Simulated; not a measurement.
**interstitial Si in Si: molecular dynamics**

Purpose: to see whether the interstitial stays in its void or moves on. The start is relaxed first. Runs: 200 steps of 3 fs under a Langevin thermostat at 900 K; 200 steps of 2 fs at constant energy, with velocities drawn for 1260 K. The host cell (diamond) has 16 atoms; the extra atom is the last.

All numbers below are computed with an electronic-structure code (DFT PBE, plane waves, PAW, scalar-relativistic, no spin polarisation).

## 1. Starting point

The cell holds 17 atoms (Si17): a = 7.679 Å, b = 7.679 Å, c = 7.679 Å, α = 60.00°, β = 60.00°, γ = 60.00°.

Its coordinates follow in the input file.

## 2. Relaxing the start

File input.yaml:

```yaml
accuracy: low
crystal:
  lattice:
    - [0.0, 5.43, 5.43]
    - [5.43, 0.0, 5.43]
    - [5.43, 5.43, 0.0]
  atoms:
    - { symbol: Si, position: [0.0, 0.0, 0.0] }
    - { symbol: Si, position: [0.125, 0.125, 0.125] }
    - { symbol: Si, position: [0.0, 0.0, 0.5] }
    - { symbol: Si, position: [0.125, 0.125, 0.625] }
    - { symbol: Si, position: [0.0, 0.5, 0.0] }
    - { symbol: Si, position: [0.125, 0.625, 0.125] }
    - { symbol: Si, position: [0.0, 0.5, 0.5] }
    - { symbol: Si, position: [0.125, 0.625, 0.625] }
    - { symbol: Si, position: [0.5, 0.0, 0.0] }
    - { symbol: Si, position: [0.625, 0.125, 0.125] }
    - { symbol: Si, position: [0.5, 0.0, 0.5] }
    - { symbol: Si, position: [0.625, 0.125, 0.625] }
    - { symbol: Si, position: [0.5, 0.5, 0.0] }
    - { symbol: Si, position: [0.625, 0.625, 0.125] }
    - { symbol: Si, position: [0.5, 0.5, 0.5] }
    - { symbol: Si, position: [0.625, 0.625, 0.625] }
    - { symbol: Si, position: [0.366695, 0.375257, 0.872322] }
basis:
  ecutwfc: 420.0
kpoints:
  mp_grid: { grid: [2, 2, 2] }
hamiltonian:
  xc: pbe
  pseudopotentials: { kind: paw, paw: { folder: soft_1 } }
scf:
  occupations: { method: fermi_dirac, width: 0.05 }
  lower_state_search: "off"
relax:
  f_tol: 0.08
  max_steps: 25
  adjacent_minimum: "off"
```

The run is started by

```
$ dft run input.yaml --threads 1 --pin off --max-ram 3072MiB --backend cpu --events-out ev --progress --plain --runs-dir out
```

Output:

```text
Warning: RAYON_NUM_THREADS=1 ignored (pool sized by the plan → 1); use --threads N
Engine: dft, aarch64-unknown-linux-gnu
Pseudopotentials: kind: paw
Pseudopotential: Si, paw, valence charge 4, recommended cutoff 420 eV (normal), <dir>
Functional definition: PBE
  parameter kappa = 0.804
  parameter beta = 0.06672455060314922
  exchange = pbe_x(kappa = kappa, mu = beta*pi^2/3)
  correlation = pbe_c(beta = beta)
Crystal: 17 atoms, lattice volume = 320.206 Å³
Basis set: ecut = 420 eV, 6231 PW (Γ), exchange–correlation on 108×108×108 points (8 copies of the dense FFT grid, shifted against one another)
Bands: 51, of which v1, the nominal top of the filled ones, is band 34 counted from 1 (33 counted from 0)
Symmetry: 1 space group operations
Space group: P1 (ITA 1), of the structure as read, at distance tolerance 6.8e-5 Å
k-points: 8
Non-local potential: Si, projectors of the file, l = 0: 2, l = 1: 2, l = 2: 1
PAW form: soft (Blöchl's): semilocal exchange-correlation on the pseudo side does not see the compensation charge
PAW one-centre angular grid: Si, 110 points (default); XC on 64 Gauss nodes
Initial density: superposition of atomic densities (chi_scale 0.1, normalization cell)
Initial wavefunctions: pseudopotential atomic-orbital guess
Functional: x = pbe(κ = 0.804, μ = 0.2195149727645171), c = pbe(β = 0.06672455060314922)
SCF iter   1: F=—  HF=-10806.141382 eV  |F-HF|=—  |Δ(HF+E_count)|=         —  Δρ=4.53e-2  dr2=6.80e0  ethr=3.10e-3  ⟨swp⟩=10.2  Hψ=2483  notcnv=0  defer=13
preconditioner: auto → Kerker (q_TF=auto, 2.107 Å⁻¹)  [metal: Δε(μ)=0.065 eV  Ē_g=8.134 eV  σ=0.050 eV  W_gap=0.30  n_scr=58 (ndim 8)  ℏωp=17.1 eV  f_vac=0.000  D(μ)=5.25/eV (n_scr^D=26)]
SCF iter   2: F=—  HF=-10805.083413 eV  |F-HF|=—  |Δ(HF+E_count)|=    1.06e0  Δρ=2.77e-2  dr2=2.78e0  ethr=3.10e-3  ⟨swp⟩=1.4  Hψ=479  notcnv=0  defer=22
SCF iter   3: F=—  HF=-10804.404214 eV  |F-HF|=—  |Δ(HF+E_count)|=   6.79e-1  Δρ=3.45e-3  dr2=5.30e-2  ethr=3.10e-3  ⟨swp⟩=3.0  Hψ=690  notcnv=0  defer=22
SCF iter   4: F=—  HF=-10804.428527 eV  |F-HF|=—  |Δ(HF+E_count)|=   2.43e-2  Δρ=9.93e-4  dr2=7.68e-3  ethr=7.80e-5  ⟨swp⟩=2.6  Hψ=729  notcnv=0  defer=49
SCF iter   5: F=—  HF=-10804.432106 eV  |F-HF|=—  |Δ(HF+E_count)|=   3.58e-3  Δρ=2.38e-4  dr2=3.60e-4  ethr=1.13e-5  ⟨swp⟩=2.9  Hψ=636  notcnv=0  defer=49
SCF iter   6: F=—  HF=-10804.432383 eV  |F-HF|=—  |Δ(HF+E_count)|=   2.77e-4  Δρ=3.93e-5  dr2=1.02e-5  ethr=5.30e-7  ⟨swp⟩=2.0  Hψ=628  notcnv=0  defer=49
SCF iter   7: F=-10804.432392 eV  HF=-10804.432392 eV  |F-HF|=2.19e-7  |Δ(HF+E_count)|=   8.83e-6  Δρ=1.30e-5  dr2=1.30e-6  ethr=1.49e-8  ⟨swp⟩=4.0  Hψ=1066  notcnv=0
SCF 1 converged in 7 iterations: F = -10804.432392 eV  dr2 = 1.30e-6
relax step   1: F+E_penalty+E_count = -10804.43239231 eV  Δ(F+E_penalty+E_count) = +0.000e0 eV  max|allowed force component| = 7.707e-1 eV/Å  Δτ_max = 0.0000 Å  (7 SCF iters, dr2 threshold 1.00e-4 eV, accepted)
Initial density: handed on by an earlier stage of this run
Initial wavefunctions: those handed on with the density
iter 1 solved again at ethr=7.13e-5 eV; its pass at ethr=3.10e-3 eV (dr2=4.85e-2 eV) is discarded
SCF iter   1: F=—  HF=-10804.570709 eV  |F-HF|=—  |Δ(HF+E_count)|=         —  Δρ=2.18e-3  dr2=5.26e-2  ethr=7.13e-5  ⟨swp⟩=3.1  Hψ=1339  notcnv=0  defer=28
preconditioner: auto → Resta (q_TF=auto, 2.107 Å⁻¹)  ε∞=5.6  [insulator: Δε(μ)=0.218 eV  Ē_g=7.991 eV  σ=0.050 eV  W_gap=0.66  n_scr=58 (ndim 8)  ℏωp=17.1 eV  f_vac=0.000  D(μ)=4.18/eV (n_scr^D=14)  ε∞_Penn≈5.6]
SCF iter   2: F=—  HF=-10804.560655 eV  |F-HF|=—  |Δ(HF+E_count)|=   1.01e-2  Δρ=8.79e-4  dr2=3.20e-3  ethr=7.13e-5  ⟨swp⟩=2.2  Hψ=470  notcnv=0  defer=28
SCF iter   3: F=—  HF=-10804.560202 eV  |F-HF|=—  |Δ(HF+E_count)|=   4.52e-4  Δρ=3.13e-4  dr2=2.93e-4  ethr=4.71e-6  ⟨swp⟩=2.1  Hψ=530  notcnv=0  defer=28
SCF iter   4: F=-10804.560193 eV  HF=-10804.560202 eV  |F-HF|=8.99e-6  |Δ(HF+E_count)|=   1.57e-7  Δρ=5.47e-5  dr2=1.92e-5  ethr=5.46e-8  ⟨swp⟩=3.1  Hψ=1529  notcnv=0
SCF 2 converged in 4 iterations: F = -10804.560193 eV  dr2 = 1.92e-5
relax step   2: F+E_penalty+E_count = -10804.56019301 eV  Δ(F+E_penalty+E_count) = -1.278e-1 eV  max|allowed force component| = 2.711e-1 eV/Å  Δτ_max = 0.0356 Å  (4 SCF iters, dr2 threshold 3.71e-5 eV, accepted)
SCF iter   1: F=—  HF=-10804.584572 eV  |F-HF|=—  |Δ(HF+E_count)|=         —  Δρ=1.62e-3  dr2=2.17e-2  ethr=4.96e-4  ⟨swp⟩=4.6  Hψ=1034  notcnv=0  defer=28
preconditioner: auto → Resta (q_TF=auto, 2.107 Å⁻¹)  ε∞=5.6  [insulator: Δε(μ)=0.249 eV  Ē_g=7.987 eV  σ=0.050 eV  W_gap=0.70  n_scr=58 (ndim 8)  ℏωp=17.1 eV  f_vac=0.000  D(μ)=4.24/eV (n_scr^D=14)  ε∞_Penn≈5.6]
SCF iter   2: F=—  HF=-10804.580543 eV  |F-HF|=—  |Δ(HF+E_count)|=   4.03e-3  Δρ=7.39e-4  dr2=1.66e-3  ethr=3.19e-5  ⟨swp⟩=2.0  Hψ=533  notcnv=0  defer=28
SCF iter   3: F=—  HF=-10804.580293 eV  |F-HF|=—  |Δ(HF+E_count)|=   2.49e-4  Δρ=2.59e-4  dr2=1.49e-4  ethr=2.45e-6  ⟨swp⟩=2.8  Hψ=625  notcnv=0  defer=28
SCF iter   4: F=—  HF=-10804.580287 eV  |F-HF|=—  |Δ(HF+E_count)|=   5.73e-6  Δρ=2.92e-5  dr2=2.59e-6  ethr=2.19e-7  ⟨swp⟩=2.1  Hψ=632  notcnv=0  defer=28
SCF iter   5: F=—  HF=-10804.580170 eV  |F-HF|=—  |Δ(HF+E_count)|=   1.18e-4  Δρ=5.69e-6  dr2=1.96e-7  ethr=3.81e-9  ⟨swp⟩=2.4  Hψ=653  notcnv=0  defer=28
SCF iter   6: F=-10804.580170 eV  HF=-10804.580170 eV  |F-HF|=6.60e-9  |Δ(HF+E_count)|=   7.92e-8  Δρ=1.83e-6  dr2=1.80e-8  ethr=1.47e-10  ⟨swp⟩=4.2  Hψ=1254  notcnv=0
SCF 3 converged in 6 iterations: F = -10804.580170 eV  dr2 = 1.80e-8
relax step   3: F+E_penalty+E_count = -10804.58016997 eV  Δ(F+E_penalty+E_count) = -1.998e-2 eV  max|allowed force component| = 2.189e-2 eV/Å  Δτ_max = 0.0519 Å  (6 SCF iters, accepted)
SCF converged after 6 iterations
Free energy (F): -10804.580170 eV
Harris-Foulkes:  -10804.580170 eV  (|F-HF|=6.60e-9)
Internal energy: -10804.546172 eV  (E = F + TS)
E sigma→0 (E₀):  -10804.563171 eV
Entropy (-TS):   -0.033998 eV (-2.000 meV/atom)
Fermi energy:    7.297793 eV
--- Per-component energies (eV) ---
  E_band       = 113.536380
  E_kinetic    = 705.209470
  E_local      = -405.133524  (includes V_loc(G=0)·N_el)
  E_nonlocal   = 388.205567
  E_hartree    = 135.350449
  E_xc         = -965.224580
  E_vxc        = -818.900170  (∫ρ·V_xc dr)
  E_paw        = -8696.227423  (= ΣΔE_a)
  E_vpaw       = -26.546525  (= ΣTr[D̂ρ^β])
  E_aug_tail   = 0.000650  (compensation charges beyond the density's cutoff)
  E_ewald      = -1966.726781
  E_smearing   = -0.033998  (= −TS)
  E_closure    = -0.000000  (closes the sum)
  Σ components = -10804.580170   (vs F -10804.580170, Δ=0.00e0)
--- Forces (eV/Å), atoms counted from 1 ---
  atom   1  Si    -0.00690307     0.00577128     0.02115637
  atom   2  Si    -0.00413441    -0.01032326     0.00816414
  atom   3  Si    -0.00282441     0.00980147     0.00556059
  atom   4  Si     0.00072269     0.00188061     0.00147124
  atom   5  Si     0.00678270    -0.00593641    -0.00609681
  atom   6  Si    -0.00473544    -0.00900404    -0.00619245
  atom   7  Si    -0.00341683     0.02189222     0.00502525
  atom   8  Si    -0.00392358     0.01213526    -0.00776619
  atom   9  Si    -0.00129504    -0.00047318    -0.00199606
  atom  10  Si    -0.00190076    -0.00765920    -0.00663164
  atom  11  Si     0.01977546    -0.00121443    -0.00546438
  atom  12  Si     0.00300336    -0.01065875    -0.00835763
  atom  13  Si     0.00425742     0.00196805     0.00271693
  atom  14  Si     0.00144201    -0.00084923    -0.00061432
  atom  15  Si    -0.00224735    -0.00286693     0.00147319
  atom  16  Si    -0.00171908    -0.00926333    -0.00576165
  atom  17  Si    -0.00288259     0.00480579     0.00331816
  max |Σ_I F_I| component: 5.93e-6 eV/Å
--- Relaxed structure (3 steps of the walk, 3 accepted, 0 SCFs on fresh bases) ---
  F+E_penalty+E_count = -10804.58016997 eV   max|allowed force component| = 2.189e-2 eV/Å
  atoms:
    - { symbol: Si, position: [-0.00018901768050019752, 0.0003690981251090017, -0.0014784287239708804] }
    - { symbol: Si, position: [0.12144096582347974, 0.12175347269203421, 0.12810604785334379] }
    - { symbol: Si, position: [-0.00023497846540087729, 0.0008790092108275123, 0.5004678157603116] }
    - { symbol: Si, position: [0.12457904669867056, 0.1250835262340285, 0.6249248812547538] }
    - { symbol: Si, position: [-0.0067503074439399235, 0.5020957398848697, 0.001725001007915311] }
    - { symbol: Si, position: [0.12172163743884457, 0.6279327788044292, 0.12775545394256177] }
    - { symbol: Si, position: [-0.00027642721858364694, 0.4986560672410397, 0.5001405073846025] }
    - { symbol: Si, position: [0.12120959496033035, 0.6284860624908349, 0.6214032707079203] }
    - { symbol: Si, position: [0.5017279471784486, -0.006731461146944784, 0.002272057369643199] }
    - { symbol: Si, position: [0.6275584879952106, 0.12199018431690256, 0.12793549761142042] }
    - { symbol: Si, position: [0.4982230068222193, 0.00042398322183515025, 0.5002825025739607] }
    - { symbol: Si, position: [0.627480089506866, 0.1220904815599479, 0.6219744580711487] }
    - { symbol: Si, position: [0.5018689977789897, 0.502082906126151, 0.002058051295529162] }
    - { symbol: Si, position: [0.6248403406745047, 0.6248265738359935, 0.1247983305014746] }
    - { symbol: Si, position: [0.5014996602942106, 0.5024102517235269, 0.49323420946692254] }
    - { symbol: Si, position: [0.6274548881180984, 0.6280093715285713, 0.6219434116011809] }
    - { symbol: Si, position: [0.3745410675185524, 0.3748989541508439, 0.8747789323212822] }
```

Run time: 18 s. Hardware: 1 thread of Arm Neoverse V1, shared host; peak memory 0.49 GiB.

Relaxation path:

| step | energy from step 1 (eV/cell) | largest force component (eV/Å) |
| --- | --- | --- |
| 1 | 0.0000 | 0.7707 |
| 2 | -0.1278 | 0.2711 |
| 3 | -0.1478 | 0.0219 |

Step 1 is the start.

The atom that moved most is Si17, by 0.07 Å.

## 3. Run 1

200 steps of 3 fs under a Langevin thermostat at 900 K, from the relaxed start.

File input.yaml:

```yaml
accuracy: low
crystal:
  lattice:
    - [0.0, 5.43, 5.43]
    - [5.43, 0.0, 5.43]
    - [5.43, 5.43, 0.0]
  atoms:
    - { symbol: Si, position: [-0.00018902, 0.0003691, -0.00147843] }
    - { symbol: Si, position: [0.12144097, 0.12175347, 0.12810605] }
    - { symbol: Si, position: [-0.00023498, 0.00087901, 0.50046782] }
    - { symbol: Si, position: [0.12457905, 0.12508353, 0.62492488] }
    - { symbol: Si, position: [-0.00675031, 0.50209574, 0.001725] }
    - { symbol: Si, position: [0.12172164, 0.62793278, 0.12775545] }
    - { symbol: Si, position: [-0.00027643, 0.49865607, 0.50014051] }
    - { symbol: Si, position: [0.12120959, 0.62848606, 0.62140327] }
    - { symbol: Si, position: [0.50172795, -0.00673146, 0.00227206] }
    - { symbol: Si, position: [0.62755849, 0.12199018, 0.1279355] }
    - { symbol: Si, position: [0.49822301, 0.00042398, 0.5002825] }
    - { symbol: Si, position: [0.62748009, 0.12209048, 0.62197446] }
    - { symbol: Si, position: [0.501869, 0.50208291, 0.00205805] }
    - { symbol: Si, position: [0.62484034, 0.62482657, 0.12479833] }
    - { symbol: Si, position: [0.50149966, 0.50241025, 0.49323421] }
    - { symbol: Si, position: [0.62745489, 0.62800937, 0.62194341] }
    - { symbol: Si, position: [0.37454107, 0.37489895, 0.87477893] }
basis:
  ecutwfc: 420.0
kpoints:
  mp_grid: { grid: [2, 2, 2] }
hamiltonian:
  xc: pbe
  pseudopotentials: { kind: paw, paw: { folder: soft_1 } }
scf:
  occupations: { method: fermi_dirac, width: 0.05 }
  lower_state_search: "off"
md:
  timestep: 3.0
  n_steps: 200
  ensemble: nvt_langevin
  temperature: 900.0
  initial_velocities: maxwell_boltzmann
  seed: 532297
  friction: 0.01
```

The run is started by

```
$ dft run input.yaml --threads 1 --pin off --max-ram 3072MiB --backend cpu --events-out ev --progress --plain --runs-dir out
```

Output, cut to the lines that bear on the results:

```text
Warning: md: disabling space-group detection — thermal motion breaks the input geometry's symmetry, so no spatial operation reduces the k-mesh or symmetrises the density; time reversal is kept, so that k and −k are solved as one point where they differ and the mesh holds both, and exact [...]
Warning: RAYON_NUM_THREADS=1 ignored (pool sized by the plan → 1); use --threads N
[...]
[... 3 set-up lines as earlier in the session ...]
[...]
Crystal: 17 atoms, lattice volume = 320.206 Å³
[...]
md step    11: t =    33.00 fs  T =   583.6 K  F+E_penalty+E_count = -10803.66355643 eV  E_kin = 1.282461 eV  (6 SCF iters)
[...]
md step    22: t =    66.00 fs  T =   519.0 K  F+E_penalty+E_count = -10803.06644919 eV  E_kin = 1.140538 eV  (6 SCF iters)
[...]
md step    33: t =    99.00 fs  T =   602.2 K  F+E_penalty+E_count = -10802.87398398 eV  E_kin = 1.323344 eV  (6 SCF iters)
[...]
md step    42: t =   126.00 fs  T =   846.1 K  F+E_penalty+E_count = -10803.20814711 eV  E_kin = 1.859182 eV  (6 SCF iters)
md step    43: t =   129.00 fs  T =   793.9 K  F+E_penalty+E_count = -10803.18530676 eV  E_kin = 1.744456 eV  (6 SCF iters)
```

## 4. The log goes on: dynamics from the start

Output, continued, cut to the lines that bear on the results:

```text
md step    44: t =   132.00 fs  T =   775.7 K  F+E_penalty+E_count = -10803.15081574 eV  E_kin = 1.704527 eV  (6 SCF iters)
[...]
md step    63: t =   189.00 fs  T =   793.1 K  F+E_penalty+E_count = -10802.11163197 eV  E_kin = 1.742866 eV  (6 SCF iters)
[...]
md step    82: t =   246.00 fs  T =  1001.6 K  F+E_penalty+E_count = -10803.40104815 eV  E_kin = 2.200867 eV  (6 SCF iters)
[...]
  atom   4  Si     0.36690013     0.21276307     0.63375035
  atom   5  Si    -0.46702640    -0.39616865    -1.12199972
  atom   6  Si     0.28223535    -1.58141280    -0.43341556
  atom   7  Si    -0.17324094     2.28422731    -0.85331959
  atom   8  Si     1.75429165    -0.14419256     0.71863961
[...]
--- Band table (eV; the first three rows and the last of 8) ---
[...]
--- MD trajectory: 200 steps, t = 0.0 → 600.0 fs ---
  final state: T = 936.2 K   F+E_penalty+E_count = -10802.14134569 eV   E_kin = 2.057275 eV
```

It took 20 min on 1 thread of Arm Neoverse V1, shared host; peak memory 0.55 GiB.

[end of part 1 of 3]
